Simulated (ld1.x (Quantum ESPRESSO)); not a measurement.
# Gallium: generating and testing an ultrasoft potential

Aim: build the potential from the settings below, then test how well it stands in for the atom: other configurations, scattering, ghost states and the plane-wave cutoff that it needs.

Method: ld1.x (Quantum ESPRESSO) 7.5, Wu–Cohen, scalar-relativistic.

1 further run of the same task is left out (set aside as unsound or not needed).

### 1 The atom and the settings

The settings as typed:

```
element                 : gallium (Ga, Z = 31)
type                    : ultrasoft
frozen core             : [Ar] 3d10
valence charge          : 3
reference configuration : 4s2 4p0.5 (charge +0.5)
partial waves           : 4s (bound): rcut 1.50, rcutus 2.05 bohr; 4s channel at 1.85 Ry: rcut 1.50, rcutus 2.05 bohr; 4p (bound): rcut 2.20, rcutus 2.35 bohr; 4p channel at 0.35 Ry: rcut 2.20, rcutus 2.35 bohr
local potential         : all-electron potential smoothed inside 2.00 bohr (lloc = -1)
core correction         : Bessel-smoothed model core inside 2.00 bohr
augmentation charge     : PSQ, radius 1.70 bohr
```

An earlier all-electron run gives the scale for the radii.

All-electron outer shells of the reference configuration (Wu–Cohen, scalar-relativistic, ld1.x):

```tsv
shell	level (eV)	outermost node (bohr)	outermost maximum (bohr)
3d	-23.02	–	0.53
4s	-12.50	0.81	1.87
4p	-5.62	0.87	2.41
4d	-0.67	1.21	7.32
```

### 2 The generation run

The input, Ga.in:

```
 &input
   title='Ga', zed=31., rel=1, dft='WC', iswitch=3,
   config='[Ar] 3d10 4s2 4p0.5',
   nld=2, rlderiv=2.55, eminld=-3.0, emaxld=5.0, deld=0.02
 /
 &inputp
   pseudotype=3, tm=.true., lloc=-1, rcloc=2.00,
   nlcc=.true., new_core_ps=.true., rcore=2.00,
   which_augfun='PSQ', rmatch_augfun=1.70,
   file_pseudopw='Ga.UPF', file_wfcaegen='ae.wfc', file_wfcncgen='nc.wfc', file_beta='beta', file_chi='chi', file_wfcusgen='us.wfc'
 /
4
4S  1  0   2.00   0.00  1.50  2.05  0.0
4S  1  0   0.00   1.85  1.50  2.05  0.0
4P  2  1   0.50   0.00  2.20  2.35  0.0
4P  2  1   0.00   0.35  2.20  2.35  0.0
 &test
   configts(1)='4s2 4p0.5'
 /
```

Run with:

```
$ ld1.x < Ga.in > Ga.out
```

What the program wrote to Ga.out (without the banner and most projector matrices):

```text
     Program LD1 v.7.5
     --------------------------- All-electron run ----------------------------

     Ga
     scalar relativistic calculation

     atomic number is 31.00
     dft =WC   lsd =0 sic =0 latt =0  beta=0.20 tr2=1.0E-14
     Exchange-correlation= WC
                           (   1   4  11   4   0   0   0)
     mesh =1205 r(mesh) = 101.09016 a.u. xmin = -7.00 dx = 0.01250
     1 Ry =  13.60569312 eV, c = 137.03599908

     n l     nl                  e(Ry)          e(Ha)          e(eV)
     1 0     1S 1( 2.00)      -751.9874      -375.9937    -10231.3100
     2 0     2S 1( 2.00)       -93.0280       -46.5140     -1265.7110
     2 1     2P 1( 6.00)       -81.0517       -40.5259     -1102.7651
     3 0     3S 1( 2.00)       -11.1515        -5.5758      -151.7241
     3 1     3P 1( 6.00)        -7.5420        -3.7710      -102.6142
     3 2     3D 1(10.00)        -1.6923        -0.8461       -23.0246
     4 0     4S 1( 2.00)        -0.9185        -0.4593       -12.4974
     4 1     4P 1( 0.50)        -0.4128        -0.2064        -5.6162

     final scf error:  2.9E-15 reached in  32 iterations

     Etot =   -3886.780964 Ry,   -1943.390482 Ha,  -52882.349034 eV

     Ekin =    3952.836200 Ry,    1976.418100 Ha,   53781.076301 eV
     Encl =   -9359.627674 Ry,   -4679.813837 Ha, -127344.221873 eV
     Eh   =    1669.821280 Ry,     834.910640 Ha,   22719.075906 eV
     Exc  =    -149.810770 Ry,     -74.905385 Ha,   -2038.279368 eV

     normalization and overlap integrals

     s(1S/1S) =  1.000000  <r> =   0.0486  <r2> =    0.0032  r(max) =   0.0319
     s(2S/2S) =  1.000000  <r> =   0.2179  <r2> =    0.0560  r(max) =   0.1833
     s(2P/2P) =  1.000000  <r> =   0.1907  <r2> =    0.0446  r(max) =   0.1464
     s(3S/3S) =  1.000000  <r> =   0.6521  <r2> =    0.4913  r(max) =   0.5647
     s(3P/3P) =  1.000000  <r> =   0.6793  <r2> =    0.5446  r(max) =   0.5647
     s(3D/3D) =  1.000000  <r> =   0.8099  <r2> =    0.8602  r(max) =   0.5305
     s(4S/4S) =  1.000000  <r> =   2.2697  <r2> =    5.9514  r(max) =   1.8748
     s(4P/4P) =  1.000000  <r> =   3.0560  <r2> =   11.0421  r(max) =   2.4073

     ------------------------ End of All-electron run ------------------------

     --------------------- Generating US pseudopotential ---------------------

      Generating local potential from pseudized AE potential:
      Matching radius rcloc =   2.0000

      Local pseudo, rcloc= 1.996 Estimated cut-off energy=     5.97 Ry

      Computing core charge for nlcc:

       r > 2.02 : true rho core
      Core charge pseudized with two Bessel functions
      Integrated core pseudo-charge :   3.30
      Wfc-us  4S rcutus= 2.046  Estimated cut-off energy=    10.90 Ry
      Wfc-us  4S rcutus= 2.046  Estimated cut-off energy=    18.11 Ry
      Wfc-us  4P rcutus= 2.377  Estimated cut-off energy=    13.21 Ry
      Wfc-us  4P rcutus= 2.377  Estimated cut-off energy=    14.79 Ry

     Q pseudized with Bessel functions
     Expected ecutrho=      88.0549 due to l1=  1   l2=  1

     ------------------- End of pseudopotential generation -------------------

     [... the all-electron block is printed once more ...]


     Computing logarithmic derivative in   2.54666
     Computing logarithmic derivative in   2.54666
     Computing the partial wave expansion
     R is outside the sphere for l=    0 j= 0.00
     R is outside the sphere for l=    0 j= 0.00
     R is outside the sphere for l=    1 j= 0.00
     R is outside the sphere for l=    1 j= 0.00

     ---------------------- Testing the pseudopotential ----------------------

     Ga
     scalar relativistic calculation

     atomic number is 31.00   valence charge is  3.00
     dft =WC   lsd =0 sic =0 latt =0  beta=0.20 tr2=1.0E-14
     mesh =1205 r(mesh) = 101.09016 xmin = -7.00 dx = 0.01250

     n l     nl             e AE (Ry)        e PS (Ry)    De AE-PS (Ry)
     1 0     4S   1( 2.00)       -0.91854       -0.91854        0.00000
     2 1     4P   1( 0.50)       -0.41278       -0.41278        0.00000

     eps = 2.0E-16  iter =  3

     Etot =   -3886.780964 Ry,   -1943.390482 Ha,  -52882.349034 eV
     Etotps =    -7.126696 Ry,      -3.563348 Ha,     -96.963634 eV

     Ekin =       1.344254 Ry,       0.672127 Ha,      18.289503 eV
     Encl =      -7.255021 Ry,      -3.627511 Ha,     -98.709591 eV
     Ehrt =       2.336506 Ry,       1.168253 Ha,      31.789777 eV
     Ecxc =      -4.461841 Ry,      -2.230921 Ha,     -60.706445 eV
     (Ecc =      -2.956111 Ry,      -1.478055 Ha,     -40.219934 eV)
     Epseu=       0.909408 Ry,       0.454704 Ha,      12.373121 eV

     ---------------------- End of pseudopotential test ----------------------
```

Wall time 1.6 s (1 thread, shared host). This counts the later configuration tests of the new file too.

All-electron and pseudo partial waves u(r) = r·R(r), from the program's wave files:

```csv
r (bohr),4p AE,4p PS,4s AE,4s PS
0.118,0.1382,0.0054,0.1754,0.0735
0.235,-0.0018,0.0210,0.0613,0.1456
0.353,-0.1672,0.0464,-0.2120,0.2169
0.470,-0.2318,0.0801,-0.3238,0.2853
0.588,-0.2084,0.1210,-0.2767,0.3515
0.705,-0.1345,0.1667,-0.1420,0.4136
0.822,-0.0388,0.2156,0.0236,0.4716
0.940,0.0625,0.2664,0.1886,0.5253
1.058,0.1593,0.3169,0.3352,0.5737
1.175,0.2465,0.3649,0.4561,0.6159
1.292,0.3232,0.4098,0.5516,0.6520
1.410,0.3895,0.4509,0.6238,0.6817
1.528,0.4452,0.4871,0.6747,0.7046
1.645,0.4906,0.5181,0.7070,0.7202
1.763,0.5275,0.5441,0.7243,0.7287
1.880,0.5559,0.5651,0.7290,0.7298
1.998,0.5774,0.5816,0.7236,0.7236
2.115,0.5922,0.5937,0.7102,0.7102
2.232,0.6015,0.6017,0.6907,0.6907
2.350,0.6058,0.6058,0.6662,0.6662
2.468,0.6057,0.6057,0.6382,0.6382
2.585,0.6018,0.6018,0.6080,0.6080
2.702,0.5948,0.5948,0.5763,0.5763
2.820,0.5848,0.5848,0.5435,0.5435
2.938,0.5726,0.5726,0.5104,0.5104
3.055,0.5585,0.5585,0.4777,0.4777
```

### 3 Testing the new file in other configurations

The input, Ga.test.in:

```
 &input
   title='Ga', zed=31., rel=1, dft='WC', iswitch=2,
   config='[Ar] 3d10 4s2 4p0.5'
 /
 &test
   file_pseudo='Ga.UPF', nconf=8,
   configts(1)='4s2 4p0.5',
   configts(2)='4s2 4p1',
   configts(3)='4s2 4p0',
   configts(4)='4s1 4p0',
   configts(5)='4s1 4p1',
   configts(6)='4s1 4p2',
   configts(7)='4s0 4p3',
   configts(8)='4s2 4p1.3'
 /
```

Run with:

```
$ ld1.x < Ga.test.in > Ga.test.out
```

Ga.test.out, the pseudopotential blocks:

```text
     ---------------------- Testing the pseudopotential ----------------------

     Ga
     scalar relativistic calculation

     atomic number is 31.00   valence charge is  3.00
     dft =WC   lsd =0 sic =0 latt =0  beta=0.20 tr2=1.0E-14
     mesh =1205 r(mesh) = 101.09016 xmin = -7.00 dx = 0.01250

     n l     nl             e AE (Ry)        e PS (Ry)    De AE-PS (Ry)
     1 0     4S   1( 2.00)       -0.91854       -0.91854        0.00000
     2 1     4P   1( 0.50)       -0.41278       -0.41278        0.00000

     eps = 2.0E-16  iter =  3

     Etot =   -3886.780964 Ry,   -1943.390482 Ha,  -52882.349028 eV
     Etotps =    -7.126696 Ry,      -3.563348 Ha,     -96.963634 eV

     Ekin =       1.344254 Ry,       0.672127 Ha,      18.289503 eV
     Encl =      -7.255021 Ry,      -3.627511 Ha,     -98.709591 eV
     Ehrt =       2.336506 Ry,       1.168253 Ha,      31.789777 eV
     Ecxc =      -4.461841 Ry,      -2.230921 Ha,     -60.706445 eV
     (Ecc =      -2.956111 Ry,      -1.478055 Ha,     -40.219934 eV)
     Epseu=       0.909408 Ry,       0.454704 Ha,      12.373121 eV

     ---------------------- End of pseudopotential test ----------------------

     ---------------------- Testing the pseudopotential ----------------------

     Ga
     scalar relativistic calculation

     atomic number is 31.00   valence charge is  3.00
     dft =WC   lsd =0 sic =0 latt =0  beta=0.20 tr2=1.0E-14
     mesh =1205 r(mesh) = 101.09016 xmin = -7.00 dx = 0.01250

     n l     nl             e AE (Ry)        e PS (Ry)    De AE-PS (Ry)
     1 0     4S   1( 2.00)       -0.66062       -0.65959       -0.00103
     2 1     4P   1( 1.00)       -0.18789       -0.18753       -0.00036

     eps = 6.5E-15  iter = 10

     Etot =   -3886.929707 Ry,   -1943.464854 Ha,  -52884.372790 eV
     Etotps =    -7.275324 Ry,      -3.637662 Ha,     -98.985819 eV
     dEtot_ae =      -0.148744 Ry
     dEtot_ps =      -0.148628 Ry,   Delta E=      -0.000116 Ry

     Ekin =       1.520100 Ry,       0.760050 Ha,      20.682011 eV
     Encl =      -8.129397 Ry,      -4.064698 Ha,    -110.606077 eV
     Ehrt =       3.073676 Ry,       1.536838 Ha,      41.819486 eV
     Ecxc =      -4.638156 Ry,      -2.319078 Ha,     -63.105326 eV
     (Ecc =      -2.956111 Ry,      -1.478055 Ha,     -40.219934 eV)
     Epseu=       0.898454 Ry,       0.449227 Ha,      12.224087 eV

     ---------------------- End of pseudopotential test ----------------------

     ---------------------- Testing the pseudopotential ----------------------

     Ga
     scalar relativistic calculation

     atomic number is 31.00   valence charge is  3.00
     dft =WC   lsd =0 sic =0 latt =0  beta=0.20 tr2=1.0E-14
     mesh =1205 r(mesh) = 101.09016 xmin = -7.00 dx = 0.01250

     n l     nl             e AE (Ry)        e PS (Ry)    De AE-PS (Ry)
     1 0     4S   1( 2.00)       -1.20627       -1.20927        0.00300
     2 1     4P   1( 0.00)       -0.66612       -0.66794        0.00182

     eps = 3.9E-16  iter =  6

     Etot =   -3886.512257 Ry,   -1943.256129 Ha,  -52878.693088 eV
     Etotps =    -6.857578 Ry,      -3.428789 Ha,     -93.302103 eV
     dEtot_ae =       0.268707 Ry
     dEtot_ps =       0.269118 Ry,   Delta E=      -0.000411 Ry

     Ekin =       1.073543 Ry,       0.536772 Ha,      14.606301 eV
     Encl =      -6.227232 Ry,      -3.113616 Ha,     -84.725806 eV
     Ehrt =       1.637195 Ry,       0.818598 Ha,      22.275174 eV
     Ecxc =      -4.254442 Ry,      -2.127221 Ha,     -57.884631 eV
     (Ecc =      -2.956111 Ry,      -1.478055 Ha,     -40.219934 eV)
     Epseu=       0.913357 Ry,       0.456679 Ha,      12.426859 eV

     ---------------------- End of pseudopotential test ----------------------

     ---------------------- Testing the pseudopotential ----------------------

     Ga
     scalar relativistic calculation

     atomic number is 31.00   valence charge is  3.00
     dft =WC   lsd =0 sic =0 latt =0  beta=0.20 tr2=1.0E-14
     mesh =1205 r(mesh) = 101.09016 xmin = -7.00 dx = 0.01250

     n l     nl             e AE (Ry)        e PS (Ry)    De AE-PS (Ry)
     1 0     4S   1( 1.00)       -1.91542       -1.94124        0.02583  !
     2 1     4P   1( 0.00)       -1.29684       -1.31537        0.01854  !

     eps = 8.8E-15  iter =  8

     Etot =   -3884.955374 Ry,   -1942.477687 Ha,  -52857.510614 eV
     Etotps =    -5.287692 Ry,      -2.643846 Ha,     -71.942714 eV
     dEtot_ae =       1.825590 Ry
     dEtot_ps =       1.839004 Ry,   Delta E=      -0.013414 Ry

     Ekin =       0.649430 Ry,       0.324715 Ha,       8.835947 eV
     Encl =      -3.292954 Ry,      -1.646477 Ha,     -44.802927 eV
     Ehrt =       0.437907 Ry,       0.218954 Ha,       5.958032 eV
     Ecxc =      -3.618254 Ry,      -1.809127 Ha,     -49.228856 eV
     (Ecc =      -2.956111 Ry,      -1.478055 Ha,     -40.219934 eV)
     Epseu=       0.536179 Ry,       0.268090 Ha,       7.295090 eV

     ---------------------- End of pseudopotential test ----------------------

     ---------------------- Testing the pseudopotential ----------------------

     Ga
     scalar relativistic calculation

     atomic number is 31.00   valence charge is  3.00
     dft =WC   lsd =0 sic =0 latt =0  beta=0.20 tr2=1.0E-14
     mesh =1205 r(mesh) = 101.09016 xmin = -7.00 dx = 0.01250

     n l     nl             e AE (Ry)        e PS (Ry)    De AE-PS (Ry)
     1 0     4S   1( 1.00)       -1.28651       -1.29483        0.00832  !
     2 1     4P   1( 1.00)       -0.73243       -0.73695        0.00452

     eps = 6.9E-15  iter =  7

     Etot =   -3885.964945 Ry,   -1942.982473 Ha,  -52871.246529 eV
     Etotps =    -6.307744 Ry,      -3.153872 Ha,     -85.821223 eV
     dEtot_ae =       0.816019 Ry
     dEtot_ps =       0.818952 Ry,   Delta E=      -0.002933 Ry

     Ekin =       1.416385 Ry,       0.708192 Ha,      19.270900 eV
     Encl =      -5.702259 Ry,      -2.851130 Ha,     -77.583189 eV
     Ehrt =       1.470067 Ry,       0.735033 Ha,      20.001280 eV
     Ecxc =      -4.095822 Ry,      -2.047911 Ha,     -55.726492 eV
     (Ecc =      -2.956111 Ry,      -1.478055 Ha,     -40.219934 eV)
     Epseu=       0.603885 Ry,       0.301943 Ha,       8.216277 eV

     ---------------------- End of pseudopotential test ----------------------

     ---------------------- Testing the pseudopotential ----------------------

     Ga
     scalar relativistic calculation

     atomic number is 31.00   valence charge is  3.00
     dft =WC   lsd =0 sic =0 latt =0  beta=0.20 tr2=1.0E-14
     mesh =1205 r(mesh) = 101.09016 xmin = -7.00 dx = 0.01250

     n l     nl             e AE (Ry)        e PS (Ry)    De AE-PS (Ry)
     1 0     4S   1( 1.00)       -0.74102       -0.74354        0.00252
     2 1     4P   1( 2.00)       -0.24634       -0.24691        0.00056

     eps = 6.3E-15  iter =  7

     Etot =   -3886.445734 Ry,   -1943.222867 Ha,  -52877.788002 eV
     Etotps =    -6.790648 Ry,      -3.395324 Ha,     -92.391470 eV
     dEtot_ae =       0.335229 Ry
     dEtot_ps =       0.336048 Ry,   Delta E=      -0.000819 Ry

     Ekin =       1.815951 Ry,       0.907976 Ha,      24.707275 eV
     Encl =      -7.596408 Ry,      -3.798204 Ha,    -103.354393 eV
     Ehrt =       2.855269 Ry,       1.427635 Ha,      38.847920 eV
     Ecxc =      -4.490117 Ry,      -2.245058 Ha,     -61.091149 eV
     (Ecc =      -2.956111 Ry,      -1.478055 Ha,     -40.219934 eV)
     Epseu=       0.624656 Ry,       0.312328 Ha,       8.498877 eV

     ---------------------- End of pseudopotential test ----------------------

     ---------------------- Testing the pseudopotential ----------------------

     Ga
     scalar relativistic calculation

     atomic number is 31.00   valence charge is  3.00
     dft =WC   lsd =0 sic =0 latt =0  beta=0.20 tr2=1.0E-14
     mesh =1205 r(mesh) = 101.09016 xmin = -7.00 dx = 0.01250

     n l     nl             e AE (Ry)        e PS (Ry)    De AE-PS (Ry)
     1 0     4S   1( 0.00)       -0.81008       -0.81613        0.00605  !
     2 1     4P   1( 3.00)       -0.29613       -0.29780        0.00167

     eps = 8.5E-16  iter =  9

     Etot =   -3885.941293 Ry,   -1942.970646 Ha,  -52870.924723 eV
     Etotps =    -6.282975 Ry,      -3.141487 Ha,     -85.484228 eV
     dEtot_ae =       0.839671 Ry
     dEtot_ps =       0.843721 Ry,   Delta E=      -0.004050 Ry

     Ekin =       2.166830 Ry,       1.083415 Ha,      29.481223 eV
     Encl =      -7.106648 Ry,      -3.553324 Ha,     -96.690870 eV
     Ehrt =       2.696317 Ry,       1.348158 Ha,      36.685259 eV
     Ecxc =      -4.365425 Ry,      -2.182712 Ha,     -59.394627 eV
     (Ecc =      -2.956111 Ry,      -1.478055 Ha,     -40.219934 eV)
     Epseu=       0.325951 Ry,       0.162975 Ha,       4.434787 eV

     ---------------------- End of pseudopotential test ----------------------

     ---------------------- Testing the pseudopotential ----------------------

     Ga
     scalar relativistic calculation

     atomic number is 31.00   valence charge is  3.00
     dft =WC   lsd =0 sic =0 latt =0  beta=0.20 tr2=1.0E-14
     mesh =1205 r(mesh) = 101.09016 xmin = -7.00 dx = 0.01250

     n l     nl             e AE (Ry)        e PS (Ry)    De AE-PS (Ry)
     1 0     4S   1( 2.00)       -0.52669       -0.52562       -0.00107
     2 1     4P   1( 1.30)       -0.07216       -0.07194       -0.00022

     eps = 6.2E-15  iter = 12

     Etot =   -3886.968268 Ry,   -1943.484134 Ha,  -52884.897437 eV
     Etotps =    -7.313798 Ry,      -3.656899 Ha,     -99.509297 eV
     dEtot_ae =      -0.187305 Ry
     dEtot_ps =      -0.187103 Ry,   Delta E=      -0.000202 Ry

     Ekin =       1.579785 Ry,       0.789893 Ha,      21.494071 eV
     Encl =      -8.562306 Ry,      -4.281153 Ha,    -116.496111 eV
     Ehrt =       3.500775 Ry,       1.750388 Ha,      47.630476 eV
     Ecxc =      -4.722760 Ry,      -2.361380 Ha,     -64.256417 eV
     (Ecc =      -2.956111 Ry,      -1.478055 Ha,     -40.219934 eV)
     Epseu=       0.890707 Ry,       0.445353 Ha,      12.118683 eV

     ---------------------- End of pseudopotential test ----------------------
```

Excitation and ionisation energies from 4s2 4p0.5, with the error of the potential. The frozen-core shift comes from a second all-electron run, not shown, with the core orbitals held at their reference shape; it is that run's ΔE less the relaxed one.

| valence configuration | charge | ΔE all-electron (eV) | error AE − PS (meV) | frozen-core shift (meV) |
| --- | --- | --- | --- | --- |
| 4s2 4p1 | 0 | -2.024 | -1.6 | +1.6 |
| 4s2 4p0 | +1 | 3.656 | -5.6 | +5.5 |
| 4s1 4p0 | +2 | 24.838 | -183 | +184 |
| 4s1 4p1 | +1 | 11.103 | -40 | +41 |
| 4s1 4p2 | 0 | 4.561 | -11 | +12 |
| 4s0 4p3 | 0 | 11.424 | -55 | +60 |
| 4s2 4p1.3 | -0.3 | -2.548 | -2.7 | +2.8 |

### 4 Scattering by logarithmic derivatives

Taken from the files of the generation run. The phase is arctan(r·u′/u) with u = r·R, unwrapped, with energies in Ry. A pole is an energy at which the radial function vanishes at the test radius. The pseudo phase is shifted by a multiple of π to meet the all-electron one at the reference energy. Levels narrower than the energy grid can be missing from the poles. The last column is the largest difference on the grid between −1 and +1 Ry.

| channel | radius (bohr) | reference (Ry) | poles AE | poles PS | window around the reference with phases within 0.05 rad (Ry) | largest difference near zero (rad) |
| --- | --- | --- | --- | --- | --- | --- |
| s | 2.55 | -0.92 | 0.30 | 0.30 | the whole range | 0.000 |
| p | 2.55 | -0.41 | 1.42 | 1.42 | below 3.9 | 0.000 |

Phases (rad) along the scan:

```csv
E (Ry),s AE,s PS,p AE,p PS
-3.00,1.261,1.261,1.301,1.301
-2.52,1.198,1.197,1.265,1.265
-2.04,1.077,1.076,1.210,1.210
-1.56,0.753,0.753,1.115,1.115
-1.08,-0.396,-0.396,0.914,0.914
-0.60,-1.237,-1.237,0.319,0.319
-0.12,-1.474,-1.474,-0.815,-0.815
0.36,-1.582,-1.582,-1.287,-1.287
0.84,-1.653,-1.653,-1.462,-1.462
1.32,-1.714,-1.714,-1.555,-1.556
1.80,-1.780,-1.780,-1.620,-1.621
2.28,-1.866,-1.866,-1.676,-1.677
2.76,-2.007,-2.008,-1.733,-1.736
3.24,-2.310,-2.315,-1.804,-1.813
3.72,-3.090,-3.115,-1.911,-1.938
4.20,-3.958,-3.983,-2.117,-2.223
4.68,-4.306,-4.324,-2.663,-3.133
```

### 5 Plane-wave convergence, by spherical Bessel functions

This step uses the generator's waves and projectors in a separate script. Basis: spherical Bessel functions vanishing at 20 bohr, q² up to the cutoff; potential fixed at the reference.

All-electron valence levels (Ry): 4s -0.9185, 4p -0.4128. The lowest levels of each channel (Ry) by cutoff; the last column sums, over occupied levels, occupation times the distance from the level at 400 Ry. A positive value at high cutoff is not a bound level.

```csv
cutoff (Ry),s #1,p #1,d #1,f #1,Σ f·Δε (mRy)
6,-0.9175,-0.4102,-0.0527,0.0311,3.4
8,-0.9183,-0.4117,-0.0534,0.0311,1.0
10,-0.9184,-0.4124,-0.0537,0.0311,0.5
12,-0.9184,-0.4127,-0.0539,0.0311,0.3
400,-0.9186,-0.4128,-0.0540,0.0311,0.0
```

The sum stays within 10 mRy from 6 Ry or less and within 1 mRy from 8 Ry. The sum leaves out empty levels, which can need more. 

### 6 Results

| quantity | value |
| --- | --- |
| cutoffs for 10 and 1 mRy, occupied levels | 6 Ry or less and 8 Ry |
| bound ghosts | none found |
| largest test error (AE − PS) | -183 meV, for 4s1 4p0 |
| largest phase difference near zero energy, channels read | 0.000 rad |
| lowest eigenvalue of the overlap (Bessel basis) | 0.435 (s) |
| density cutoff estimated by the generator | 88 Ry |

In words: The worst unpolarised test, 4s1 4p0, is off by 183 meV on 24.8 eV; by total energies transferability rates as poor. Freezing the core accounts for most of it. By its cutoff, 6 Ry or less for the looser tolerance, it is soft on the atom at that tolerance. The slowest occupied level is 4p: taken alone it needs 10 Ry to come within 1 mRy, against 8 Ry for 4s. It is free of bound ghosts as far as tested. Near zero energy the phases of the channels with partial waves agree within 0.001 rad.
